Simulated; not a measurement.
**CdWO3: magnetic states**

The task, for CdWO3: relax the cell, then find which magnetic order is lowest.

Program: an electronic-structure code. Level of theory: DFT PBE, scalar-relativistic, plane waves, PAW for the base; runs at other levels say so in their headings and inputs. These are calculated values, not measurements.

1 further run of the same task is left out (it didn't finish).

**1. Starting point**

The structure is cubic, space group Pm-3m (No. 221). Conventional cell: a = 3.900 Å, b = 3.900 Å, c = 3.900 Å, α = 90.00°, β = 90.00°, γ = 90.00°. Cd (site symmetry m-3m) is surrounded by 12 O at 2.76 Å. W (site symmetry m-3m) is surrounded by 6 O at 1.95 Å. O (site symmetry 4/mmm) is surrounded by 2 W at 1.95 Å and 4 Cd at 2.76 Å.

Structure file:

```
Cd W O
1.0
     3.90000    0.00000    0.00000
     0.00000    3.90000    0.00000
     0.00000    0.00000    3.90000
Cd W O
1 1 3
Direct
  0.00000 0.00000 0.00000
  0.50000 0.50000 0.50000
  0.50000 0.50000 0.00000
  0.50000 0.00000 0.50000
  0.00000 0.50000 0.50000
```

The structure is invented: a known structure type filled with these elements, not a reported compound.

**2. A first look at the start**

The input, input.yaml:

```yaml
crystal:
  lattice:
    - [3.9, 0.0, 0.0]
    - [0.0, 3.9, 0.0]
    - [0.0, 0.0, 3.9]
  atoms:
    - { symbol: Cd, position: [0.0, 0.0, 0.0] }
    - { symbol: W, position: [0.5, 0.5, 0.5], spin: 1.0 }
    - { symbol: O, position: [0.5, 0.5, 0.0] }
    - { symbol: O, position: [0.5, 0.0, 0.5] }
    - { symbol: O, position: [0.0, 0.5, 0.5] }
basis:
  ecutwfc: 420
kpoints:
  mp_grid: { grid: [6, 6, 6] }
hamiltonian:
  xc: pbe
scf:
  occupations: { method: gaussian, width: 0.1 }
  lower_state_search: "off"
output:
  forces: true
  stress: true
  eigenvalues: true
  populations: true
magnetization:
  spin_polarized: true
```

Started as:

```bash
$ dft run input.yaml --threads 1 --pin off --max-ram 2560MiB --backend cpu --events-out ev --progress --plain --runs-dir out
```

Log (excerpt; [...] marks lines left out):

```text
[...]
SCF converged after 15 iterations
Magnetization: 0.0000 μB (26.0000 up, 26.0000 down)
Absolute magnetization: 0.0000 μB (∫|ρ↑−ρ↓|, with the PAW one-centre terms)
Spin contamination: 0.0000 ħ² per cell (⟨S²⟩ above its minimum at these occupations)
Per-site moments (μB) at R_I (Å): [(3.3327603006131757e-6, 1.1375580342338585), (9.114466079972131e-7, 0.804375), (5.632591953677282e-7, 0.804375), (5.632591953303732e-7, 0.804375), (5.632591952482134e-7, 0.804375)]
Free energy (F): -20341.238096 eV
[...]
E sigma→0 (E₀):  -20341.231702 eV
Entropy (-TS):   -0.012788 eV (-2.558 meV/atom)
Fermi energy:    15.035424 eV
[...]
--- Forces (eV/Å), atoms counted from 1 ---
  atom   1  Cd     0.00000000    -0.00000000    -0.00000000
  atom   2  W      0.00000000     0.00000000     0.00000000
  atom   3  O      0.00000000     0.00000000    -0.00000000
  atom   4  O      0.00000000    -0.00000000     0.00000000
  atom   5  O      0.00000000     0.00000000     0.00000000
[...]
--- Stress (GPa, compression-positive) ---
       11.315696      -0.000000      -0.000000
        0.000000      11.315696      -0.000000
       -0.000000       0.000000      11.315696
  P = ⅓ Tr σ = 11.3157 GPa (113.157 kbar)
--- Band table (eV; the first three rows and the last of 40) ---
[...]
--- Löwdin populations: 5 sites ---
  site symbol       q [e]    m [muB]
     0     Cd     18.9506     0.0000
     1      W     12.6250     0.0000
     2      O      6.7325     0.0000
     3      O      6.7325     0.0000
     4      O      6.7325     0.0000
  spilling = 0.004367 (of n_electrons = 52.000000)
```

It took 18 s on 1 thread of Intel Xeon at 2.50GHz (Skylake/Cascade Lake), shared host; peak memory 0.38 GiB.

Per atom:

| atom | Löwdin electrons |
| --- | --- |
| Cd1 | 18.95 |
| W2 | 12.62 |
| O3 | 6.73 |
| O4 | 6.73 |
| O5 | 6.73 |

The Löwdin counts miss 0.23 of the 52 electrons, which the atomic orbitals do not span, so they are no charges.

The probe gives pressure 11.3 GPa, largest force 0.00 eV/Å, gap on this mesh none (metal). Stress or forces are large, so a loose relaxation on a coarse mesh comes first.

**3. Coarse relaxation**

The input, input.yaml:

```yaml
crystal:
  lattice:
    - [3.9, 0.0, 0.0]
    - [0.0, 3.9, 0.0]
    - [0.0, 0.0, 3.9]
  atoms:
    - { symbol: Cd, position: [0.0, 0.0, 0.0] }
    - { symbol: W, position: [0.5, 0.5, 0.5] }
    - { symbol: O, position: [0.5, 0.5, 0.0] }
    - { symbol: O, position: [0.5, 0.0, 0.5] }
    - { symbol: O, position: [0.0, 0.5, 0.5] }
basis:
  ecutwfc: 420
kpoints:
  mp_grid: { grid: [6, 6, 6] }
hamiltonian:
  xc: pbe
scf:
  occupations: { method: gaussian, width: 0.1 }
output:
  forces: true
  stress: true
  eigenvalues: true
relax:
  adjacent_minimum: "off"
  f_tol: 0.05
  max_steps: 80
  cell: { stress_tol: 0.5 }
```

Started as:

```bash
$ dft run input.yaml --threads 1 --pin off --max-ram 2560MiB --backend cpu --events-out ev --progress --plain --runs-dir out
```

Log:

```text
Warning: RAYON_NUM_THREADS=1 ignored (pool sized by the plan → 1); use --threads N
Engine: dft, x86_64-unknown-linux-gnu
Pseudopotentials: kind: paw
Pseudopotential: Cd, paw, valence charge 20, recommended cutoff 420 eV (normal), Cd.paw
Pseudopotential: W, paw, valence charge 14, recommended cutoff 420 eV (normal), W.paw
Pseudopotential: O, paw, valence charge 6, recommended cutoff 420 eV (normal), O.paw
Functional definition: PBE
  parameter kappa = 0.804
  parameter beta = 0.06672455060314922
  exchange = pbe_x(kappa = kappa, mu = beta*pi^2/3)
  correlation = pbe_c(beta = beta)
Crystal: 5 atoms, lattice volume = 59.319 Å³
Basis set: ecut = 420 eV, 1189 PW (Γ), exchange–correlation on 54×54×54 points (8 copies of the dense FFT grid, shifted against one another)
Bands: 32, of which v1, the nominal top of the filled ones, is band 26 counted from 1 (25 counted from 0)
Symmetry: 48 space group operations
Space group: Pm-3m (ITA 221), of the structure as read, at distance tolerance 3.9e-5 Å
k-points: 20 of 216
Non-local potential: Cd, projectors of the file, l = 0: 3, l = 1: 2, l = 2: 2, l = 3: 1
Non-local potential: W, projectors of the file, l = 0: 3, l = 1: 2, l = 2: 2, l = 3: 1
Non-local potential: O, projectors of the file, l = 0: 2, l = 1: 2, l = 2: 1
PAW form: soft (Blöchl's): semilocal exchange-correlation on the pseudo side does not see the compensation charge
PAW one-centre angular grid: Cd, 590 points (default); XC on 64 Gauss nodes
PAW one-centre angular grid: W, 590 points (default); XC on 64 Gauss nodes
PAW one-centre angular grid: O, 110 points (default); XC on 64 Gauss nodes
Initial density: superposition of atomic densities (neutral atoms: chi_scale 0, normalization atom), corrected by the library's trained network
Initial wavefunctions: pseudopotential atomic-orbital guess
Functional: x = pbe(κ = 0.804, μ = 0.2195149727645171), c = pbe(β = 0.06672455060314922)
SCF iter   1: F=—  HF=-20341.244247 eV  |F-HF|=—  |Δ(HF+E_count)|=         —  Δρ=5.34e-3  dr2=4.20e-2  ethr=1.77e-3  ⟨swp⟩=5.3  Hψ=2367  notcnv=0
preconditioner: auto → Kerker (q_TF=auto, 2.669 Å⁻¹)  [metal: Δε(μ)=0.077 eV  Ē_g=12.130 eV  σ=0.100 eV  W_gap=0.41  n_scr=18 (ndim 8)  ℏωp=28.9 eV  f_vac=0.000  D(μ)=2.81/eV (n_scr^D=26)]
SCF iter   2: F=—  HF=-20341.240825 eV  |F-HF|=—  |Δ(HF+E_count)|=   3.42e-3  Δρ=3.20e-3  dr2=1.84e-2  ethr=8.07e-5  ⟨swp⟩=1.1  Hψ=801  notcnv=0
preconditioner: auto → Resta (q_TF=auto, 2.669 Å⁻¹)  ε∞=6.7  [insulator: Δε(μ)=0.101 eV  Ē_g=12.143 eV  σ=0.100 eV  W_gap=0.51  n_scr=18 (ndim 8)  ℏωp=28.9 eV  f_vac=0.000  D(μ)=2.76/eV (n_scr^D=26)  ε∞_Penn≈6.7]
SCF iter   3: F=—  HF=-20341.236902 eV  |F-HF|=—  |Δ(HF+E_count)|=   3.92e-3  Δρ=7.00e-4  dr2=5.68e-4  ethr=3.55e-5  ⟨swp⟩=1.9  Hψ=649  notcnv=0  defer=2
SCF iter   4: F=—  HF=-20341.236805 eV  |F-HF|=—  |Δ(HF+E_count)|=   9.63e-5  Δρ=2.46e-4  dr2=1.80e-5  ethr=1.09e-6  ⟨swp⟩=2.0  Hψ=886  notcnv=0  defer=2
SCF iter   5: F=—  HF=-20341.238096 eV  |F-HF|=—  |Δ(HF+E_count)|=   1.29e-3  Δρ=6.47e-5  dr2=1.69e-6  ethr=3.45e-8  ⟨swp⟩=2.0  Hψ=1131  notcnv=0  defer=2
SCF iter   6: F=-20341.238096 eV  HF=-20341.238096 eV  |F-HF|=3.24e-8  |Δ(HF+E_count)|=   2.52e-7  Δρ=1.66e-5  dr2=8.96e-8  ethr=1.92e-10  ⟨swp⟩=7.0  Hψ=2936  notcnv=0
SCF 1 converged in 6 iterations: F = -20341.238096 eV  dr2 = 8.96e-8
relax step   1: F+E_penalty+E_count = -20341.23809585 eV  Δ(F+E_penalty+E_count) = +0.000e0 eV  max|allowed force component| = 1.098e-28 eV/Å  Δτ_max = 0.0000 Å  P = +11.316 GPa  Ω = 59.319 Å³  (6 SCF iters, dr2 threshold 1.00e-7 eV, accepted)
Crystal: 5 atoms, lattice volume = 62.658 Å³
Basis set: ecut = 420 eV, 1237 PW (Γ), exchange–correlation on 54×54×54 points (8 copies of the dense FFT grid, shifted against one another)
Initial density: handed on by an earlier stage of this run
Initial wavefunctions: those handed on with the density
iter 1 solved again at ethr=5.86e-5 eV; its pass at ethr=3.10e-3 eV (dr2=3.05e-2 eV) is discarded
SCF iter   1: F=—  HF=-20341.326691 eV  |F-HF|=—  |Δ(HF+E_count)|=         —  Δρ=8.09e-3  dr2=2.98e-2  ethr=5.86e-5  ⟨swp⟩=1.0  Hψ=3111  notcnv=0
preconditioner: auto → Kerker (q_TF=auto, 2.645 Å⁻¹)  [metal: Δε(μ)=0.099 eV  Ē_g=11.676 eV  σ=0.100 eV  W_gap=0.44  n_scr=18 (ndim 8)  ℏωp=28.1 eV  f_vac=0.003  D(μ)=2.77/eV (n_scr^D=26)]
SCF iter   2: F=—  HF=-20341.319410 eV  |F-HF|=—  |Δ(HF+E_count)|=   7.28e-3  Δρ=3.68e-3  dr2=6.77e-3  ethr=5.72e-5  ⟨swp⟩=2.5  Hψ=979  notcnv=0
SCF iter   3: F=—  HF=-20341.317584 eV  |F-HF|=—  |Δ(HF+E_count)|=   1.83e-3  Δρ=8.49e-4  dr2=4.35e-4  ethr=1.30e-5  ⟨swp⟩=2.1  Hψ=971  notcnv=0
SCF iter   4: F=—  HF=-20341.318757 eV  |F-HF|=—  |Δ(HF+E_count)|=   1.17e-3  Δρ=2.38e-4  dr2=2.55e-5  ethr=8.36e-7  ⟨swp⟩=2.2  Hψ=948  notcnv=0
SCF iter   5: F=—  HF=-20341.318774 eV  |F-HF|=—  |Δ(HF+E_count)|=   1.74e-5  Δρ=7.69e-5  dr2=3.07e-6  ethr=4.89e-8  ⟨swp⟩=2.0  Hψ=1098  notcnv=0
SCF iter   6: F=-20341.318777 eV  HF=-20341.318777 eV  |F-HF|=2.02e-7  |Δ(HF+E_count)|=   3.25e-6  Δρ=1.77e-5  dr2=1.80e-7  ethr=9.62e-10  ⟨swp⟩=5.9  Hψ=2577  notcnv=0
SCF 2 converged in 6 iterations: F = -20341.318777 eV  dr2 = 1.80e-7
relax step   2: F+E_penalty+E_count = -20341.31877749 eV  Δ(F+E_penalty+E_count) = -8.068e-2 eV  max|allowed force component| = 4.502e-29 eV/Å  Δτ_max = 0.0000 Å  P = -1.734 GPa  Ω = 62.658 Å³  energy of the carried Pulay correction = -1.284e-2 eV  (6 SCF iters, dr2 threshold 5.00e-7 eV, accepted)
Crystal: 5 atoms, lattice volume = 62.193 Å³
Basis set: ecut = 420 eV, 1213 PW (Γ), exchange–correlation on 54×54×54 points (8 copies of the dense FFT grid, shifted against one another)
iter 1 solved again at ethr=1.27e-6 eV; its pass at ethr=3.10e-3 eV (dr2=6.61e-4 eV) is discarded
SCF iter   1: F=—  HF=-20341.322214 eV  |F-HF|=—  |Δ(HF+E_count)|=         —  Δρ=1.04e-3  dr2=4.80e-4  ethr=1.27e-6  ⟨swp⟩=2.1  Hψ=2984  notcnv=0
preconditioner: auto → Kerker (q_TF=auto, 2.648 Å⁻¹)  [metal: Δε(μ)=0.106 eV  Ē_g=11.770 eV  σ=0.100 eV  W_gap=0.48  n_scr=18 (ndim 8)  ℏωp=28.3 eV  f_vac=0.000  D(μ)=2.74/eV (n_scr^D=26)]
SCF iter   2: F=—  HF=-20341.323271 eV  |F-HF|=—  |Δ(HF+E_count)|=   1.06e-3  Δρ=4.83e-4  dr2=1.11e-4  ethr=9.23e-7  ⟨swp⟩=2.7  Hψ=966  notcnv=0
SCF iter   3: F=—  HF=-20341.323240 eV  |F-HF|=—  |Δ(HF+E_count)|=   3.11e-5  Δρ=1.06e-4  dr2=6.52e-6  ethr=2.13e-7  ⟨swp⟩=2.2  Hψ=1016  notcnv=0
iter 4 did not close the SCF: its close was put off for the readings that it lacked (scf_convergence_deferred on its scf_iter line)
SCF iter   4: F=-20341.323241 eV  HF=-20341.323241 eV  |F-HF|=1.71e-7  |Δ(HF+E_count)|=   3.54e-7  Δρ=3.33e-5  dr2=4.93e-7  ethr=1.25e-8  ⟨swp⟩=2.4  Hψ=950  notcnv=0
iter 5 did not close the SCF: its close was put off for the readings that it lacked (scf_convergence_deferred on its scf_iter line)
SCF iter   5: F=-20341.323241 eV  HF=-20341.323241 eV  |F-HF|=5.39e-8  |Δ(HF+E_count)|=   2.26e-7  Δρ=1.01e-5  dr2=5.20e-8  ethr=9.48e-10  ⟨swp⟩=2.0  Hψ=1082  notcnv=0
SCF iter   6: F=-20341.323241 eV  HF=-20341.323241 eV  |F-HF|=4.23e-9  |Δ(HF+E_count)|=   6.32e-8  Δρ=2.46e-6  dr2=3.82e-9  ethr=9.99e-11  ⟨swp⟩=2.0  Hψ=1903  notcnv=0
SCF 3 converged in 6 iterations: F = -20341.323241 eV  dr2 = 3.82e-9
relax step   3: F+E_penalty+E_count = -20341.32324082 eV  Δ(F+E_penalty+E_count) = -4.463e-3 eV  max|allowed force component| = 6.206e-30 eV/Å  Δτ_max = 0.0000 Å  P = -0.127 GPa  Ω = 62.193 Å³  energy of the carried Pulay correction = -1.109e-2 eV  (6 SCF iters, dr2 threshold 5.00e-7 eV, accepted)
Initial wavefunctions: pseudopotential atomic-orbital guess (no wavefunctions were taken with the density)
iter 1 solved again at ethr=1.83e-7 eV; its pass at ethr=3.10e-3 eV (dr2=9.53e-5 eV) is discarded
SCF iter   1: F=—  HF=-20341.336500 eV  |F-HF|=—  |Δ(HF+E_count)|=         —  Δρ=5.00e-4  dr2=2.12e-5  ethr=1.83e-7  ⟨swp⟩=3.0  Hψ=3925  notcnv=0
preconditioner: auto → Kerker (q_TF=auto, 2.648 Å⁻¹)  [metal: Δε(μ)=0.106 eV  Ē_g=11.766 eV  σ=0.100 eV  W_gap=0.48  n_scr=18 (ndim 8)  ℏωp=28.3 eV  f_vac=0.000  D(μ)=2.74/eV (n_scr^D=26)]
SCF iter   2: F=—  HF=-20341.337793 eV  |F-HF|=—  |Δ(HF+E_count)|=   1.29e-3  Δρ=2.47e-4  dr2=4.26e-6  ethr=4.08e-8  ⟨swp⟩=2.0  Hψ=1056  notcnv=0
SCF iter   3: F=—  HF=-20341.337838 eV  |F-HF|=—  |Δ(HF+E_count)|=   4.53e-5  Δρ=3.93e-5  dr2=3.23e-7  ethr=8.20e-9  ⟨swp⟩=2.0  Hψ=1002  notcnv=0
SCF iter   4: F=—  HF=-20341.337839 eV  |F-HF|=—  |Δ(HF+E_count)|=   6.01e-7  Δρ=5.65e-6  dr2=1.18e-8  ethr=6.21e-10  ⟨swp⟩=2.0  Hψ=878  notcnv=0
iter 5 did not close the SCF: its close was put off for the readings that it lacked (scf_convergence_deferred on its scf_iter line)
SCF iter   5: F=-20341.337839 eV  HF=-20341.337839 eV  |F-HF|=9.46e-11  |Δ(HF+E_count)|=   3.06e-9  Δρ=1.42e-6  dr2=1.06e-9  ethr=2.27e-11  ⟨swp⟩=2.2  Hψ=1092  notcnv=0
SCF iter   6: F=-20341.337839 eV  HF=-20341.337839 eV  |F-HF|=1.27e-10  |Δ(HF+E_count)|=  6.55e-10  Δρ=3.40e-7  dr2=1.66e-10  ethr=2.03e-12  ⟨swp⟩=1.8  Hψ=1923  notcnv=0
SCF 4 converged in 6 iterations: F = -20341.337839 eV  dr2 = 1.66e-10
relax step   4: F+E_penalty+E_count = -20341.33783874 eV  Δ(F+E_penalty+E_count) = -1.460e-2 eV  max|allowed force component| = 4.207e-30 eV/Å  Δτ_max = 0.0000 Å  P = +0.240 GPa  Ω = 62.193 Å³  stress off target by 2.40e-1 GPa  SCF on the basis re-selected at this cell (its energy is not comparable with the rows above)  (6 SCF iters)
basis re-selected at this cell: Δ(F+E_penalty+E_count) = -1.460e-2 eV, ΔP = +0.367 GPa vs the last step (what re-selecting the basis moved, of the pressure what is left beyond the Pulay correction that the steps carried, after the strain that the cell walked since its last selection, with what the two solves' SCF thresholds leave and, on support functions, any second-order correction that the steps lacked; it is no measure of the basis error at this ecutwfc). This SCF's stress stands 2.40e-1 GPa from its target on what of the cell is left free (relax.cell.stress_tol is 5.00e-1 GPa) and its largest allowed force component is 4.21e-30 eV/Å (relax.f_tol is 5.00e-2 eV/Å): within both
SCF converged after 6 iterations
Free energy (F): -20341.337839 eV
Harris-Foulkes:  -20341.337839 eV  (|F-HF|=1.27e-10)
Internal energy: -20341.324118 eV  (E = F + TS)
E sigma→0 (E₀):  -20341.330978 eV
Entropy (-TS):   -0.013721 eV (-2.744 meV/atom)
Fermi energy:    14.039445 eV
--- Per-component energies (eV) ---
  E_band       = -568.644012
  E_kinetic    = 1477.848896
  E_local      = -4667.321296  (includes V_loc(G=0)·N_el)
  E_nonlocal   = 177.310484
  E_hartree    = 1978.503463
  E_xc         = -662.467448
  E_vxc        = -739.441997  (∫ρ·V_xc dr)
  E_paw        = -13120.607580  (= ΣΔE_a)
  E_vpaw       = -774.054093  (= ΣTr[D̂ρ^β])
  E_aug_tail   = 0.007155  (compensation charges beyond the density's cutoff)
  E_ewald      = -5524.597792
  E_smearing   = -0.013721  (= −TS)
  E_closure    = 0.000000  (closes the sum)
  Σ components = -20341.337839   (vs F -20341.337839, Δ=0.00e0)
--- Forces (eV/Å), atoms counted from 1 ---
  atom   1  Cd     0.00000000    -0.00000000     0.00000000
  atom   2  W     -0.00000000     0.00000000     0.00000000
  atom   3  O      0.00000000    -0.00000000    -0.00000000
  atom   4  O     -0.00000000    -0.00000000    -0.00000000
  atom   5  O      0.00000000    -0.00000000     0.00000000
  max |Σ_I F_I| component: 2.50e-30 eV/Å
--- Stress (GPa, compression-positive) ---
        0.240467      -0.000000       0.000000
       -0.000000       0.240467      -0.000000
        0.000000      -0.000000       0.240467
  P = ⅓ Tr σ = 0.2405 GPa (2.405 kbar)
--- Band table (eV; the first three rows and the last of 20) ---
  k-point 0: bands = ["-88.8833", "-62.0632", "-49.9625", "-49.9625", "-49.9625", "-26.3126", "-26.3126", "-26.3126", "-6.8713", "-5.9489", "-5.9489", "5.1269", "5.1269", "5.1887", "5.1887", "5.1887", "7.9080", "7.9080", "7.9080", "9.8578", "9.8578", "9.8578", "10.0945", "10.0945", "10.0945", "11.6902", "12.6830", "12.6830", "12.6830", "16.8166", "16.8166", "22.2252"]
  k-point 1: bands = ["-88.8833", "-62.0632", "-49.9627", "-49.9625", "-49.9625", "-26.3261", "-26.3120", "-26.3120", "-6.7564", "-5.9410", "-5.8214", "5.0735", "5.1249", "5.1249", "5.1614", "5.1947", "7.3069", "7.9516", "7.9516", "9.0114", "9.4596", "9.4596", "9.8643", "10.0652", "10.0652", "12.4821", "12.6766", "13.4715", "13.4715", "16.8214", "17.8188", "20.3804"]
  k-point 2: bands = ["-88.8833", "-62.0631", "-49.9629", "-49.9625", "-49.9625", "-26.3529", "-26.3108", "-26.3108", "-6.5825", "-5.9251", "-5.4618", "4.9685", "5.0075", "5.0075", "5.2067", "5.2308", "5.9598", "7.9062", "7.9682", "7.9682", "8.9263", "8.9263", "9.8779", "10.1623", "10.1623", "12.6639", "13.9133", "14.7575", "14.7575", "16.8303", "17.9427", "19.4978"]
  k-point 19: bands = ["-88.8833", "-62.0627", "-49.9630", "-49.9630", "-49.9630", "-26.3609", "-26.3609", "-26.3609", "-5.1505", "-5.1505", "-5.1505", "5.1641", "5.2397", "5.2397", "5.2397", "5.3137", "5.3137", "5.3452", "5.3452", "6.0043", "6.0043", "6.0043", "10.9318", "10.9318", "10.9318", "13.0407", "16.5628", "16.5628", "16.5628", "20.6701", "20.6701", "20.6701"]
--- Relaxed structure (3 steps of the walk, 3 accepted, 1 SCFs on fresh bases) ---
  F+E_penalty+E_count = -20341.33783874 eV   max|allowed force component| = 4.207e-30 eV/Å   (the final SCF, on the basis selected at the relaxed cell)
  cell:  # Å, volume = 62.1929 Å³
    - [3.9619913479935454, -8.666684749742561e-34, -8.345696425678021e-34]
    - [-8.666684749742561e-34, 3.9619913479935454, 1.2839532962581572e-34]
    - [-8.345696425678021e-34, 1.2839532962581572e-34, 3.9619913479935454]
  atoms:
    - { symbol: Cd, position: [1.0271626370064382e-33, -3.4238754566887612e-34, -2.271609677995515e-34] }
    - { symbol: W, position: [0.5, 0.5, 0.5] }
    - { symbol: O, position: [0.5, 0.5, -1.3168751756502897e-35] }
    - { symbol: O, position: [0.5, 1.1851876580846398e-34, 0.5] }
    - { symbol: O, position: [-8.164626089026356e-34, 0.5, 0.5] }
```

Run time: 26 s. Hardware: 1 thread of Intel Xeon at 2.50GHz (Skylake/Cascade Lake), shared host; peak memory 0.38 GiB.

Step by step:

```csv
step,energy from step 1 (eV/cell),largest force component (eV/Å),pressure (GPa),volume (Å³)
1,0.0000,0.0000,11.32,59.32
2,-0.0807,0.0000,-1.73,62.66
3,-0.0851,0.0000,-0.13,62.19
4,-0.0997,0.0000,0.24,62.19
```

Step 1 is the start. Step 4 repeats the geometry before it on a plane-wave basis chosen anew for that cell, so its energy need not be comparable with the rows above.

|  | before | after | change |
| --- | --- | --- | --- |
| a (Å) | 3.900 | 3.962 | +1.6 % |
| b (Å) | 3.900 | 3.962 | +1.6 % |
| c (Å) | 3.900 | 3.962 | +1.6 % |
| volume (Å³/atom) | 11.86 | 12.44 | +4.8 % |
| shortest distance (Å) | 1.950 | 1.981 | +1.6 % |
| space group (0.01 Å) | Pm-3m | Pm-3m | same |

The run keeps the 48 symmetry operations of the start, so it could not have lowered the symmetry.

**4. Relaxing cell and atoms**

Edit input.yaml of step 3 so:

```diff
@@ -2,5 +2,5 @@
   lattice:
-    - [3.9, 0.0, 0.0]
-    - [0.0, 3.9, 0.0]
-    - [0.0, 0.0, 3.9]
+    - [3.961991348, 0.0, 0.0]
+    - [0.0, 3.961991348, 0.0]
+    - [0.0, 0.0, 3.961991348]
   atoms:
@@ -14,3 +14,3 @@
 kpoints:
-  mp_grid: { grid: [6, 6, 6] }
+  mp_grid: { grid: [10, 10, 10] }
 hamiltonian:
@@ -25,4 +25,4 @@
   adjacent_minimum: "off"
-  f_tol: 0.05
+  f_tol: 0.01
   max_steps: 80
-  cell: { stress_tol: 0.5 }
+  cell: { stress_tol: 0.05 }
```

Started as:

```bash
$ dft run input.yaml --threads 1 --pin off --max-ram 2560MiB --backend cpu --events-out ev --progress --plain --runs-dir out
```

Log (excerpt; [...] marks lines left out):

```text
Warning: RAYON_NUM_THREADS=1 ignored (pool sized by the plan → 1); use --threads N
[...]
[... 5 set-up lines as earlier in the session ...]
[...]
Crystal: 5 atoms, lattice volume = 62.193 Å³
Basis set: ecut = 420 eV, 1213 PW (Γ), exchange–correlation on 54×54×54 points (8 copies of the dense FFT grid, shifted against one another)
Bands: 32, of which v1, the nominal top of the filled ones, is band 26 counted from 1 (25 counted from 0)
[... 1 set-up line as earlier in the session ...]
Space group: Pm-3m (ITA 221), of the structure as read, at distance tolerance 4.0e-5 Å
k-points: 56 of 1000
[...]
--- Stress (GPa, compression-positive) ---
        0.008008       0.000000      -0.000000
        0.000000       0.008008       0.000000
       -0.000000       0.000000       0.008008
  P = ⅓ Tr σ = 0.0080 GPa (0.080 kbar)
--- Band table (eV; the first three rows and the last of 56) ---
[...]
--- Relaxed structure (3 steps of the walk, 3 accepted, 1 SCFs on fresh bases) ---
  F+E_penalty+E_count = -20341.34547125 eV   max|allowed force component| = 3.602e-30 eV/Å   (the final SCF, on the basis selected at the relaxed cell)
  cell:  # Å, volume = 62.2721 Å³
    - [3.963672958090408, -6.419766481290786e-34, 1.6049416203226965e-35]
    - [-6.419766481290786e-34, 3.963672958090408, -2.0061770254033706e-36]
    - [1.6049416203226965e-35, -2.0061770254033706e-36, 3.963672958090408]
  atoms:
    - { symbol: Cd, position: [-6.456035571197765e-37, -1.2658893273454972e-38, 1.582361659620524e-38] }
    - { symbol: W, position: [0.5, 0.5, 0.5] }
    - { symbol: O, position: [0.5, 0.5, -7.37014868807923e-49] }
    - { symbol: O, position: [0.5, 3.1647233152062585e-39, 0.5] }
    - { symbol: O, position: [1.139300395035146e-37, 0.5, 0.5] }
```

Wall time 62 s (1 thread of Intel Xeon at 2.50GHz (Skylake/Cascade Lake), shared host); peak memory 0.42 GiB.

The steps of the relaxation:

| step | E - E(step 1) (eV/cell) | largest force component (eV/Å) | pressure (GPa) | volume (Å³) |
| --- | --- | --- | --- | --- |
| 1 | 0.0000 | 0.0000 | 0.28 | 62.19 |
| 2 | 0.0003 | 0.0000 | -0.06 | 62.29 |
| 3 | 0.0002 | 0.0000 | 0.00 | 62.27 |
| 4 | -0.0001 | 0.0000 | 0.01 | 62.27 |

Step 1 is the start. Step 4 repeats the geometry before it on a plane-wave basis chosen anew for that cell, so its energy need not be comparable with the rows above.

|  | before | after | change |
| --- | --- | --- | --- |
| a (Å) | 3.962 | 3.964 | 0.0 % |
| b (Å) | 3.962 | 3.964 | 0.0 % |
| c (Å) | 3.962 | 3.964 | 0.0 % |
| volume (Å³/atom) | 12.44 | 12.45 | +0.1 % |
| shortest distance (Å) | 1.981 | 1.982 | 0.0 % |
| space group (0.01 Å) | Pm-3m | Pm-3m | same |

The run keeps the 48 symmetry operations of the start, so it could not have lowered the symmetry.

[end of part 1 of 2]
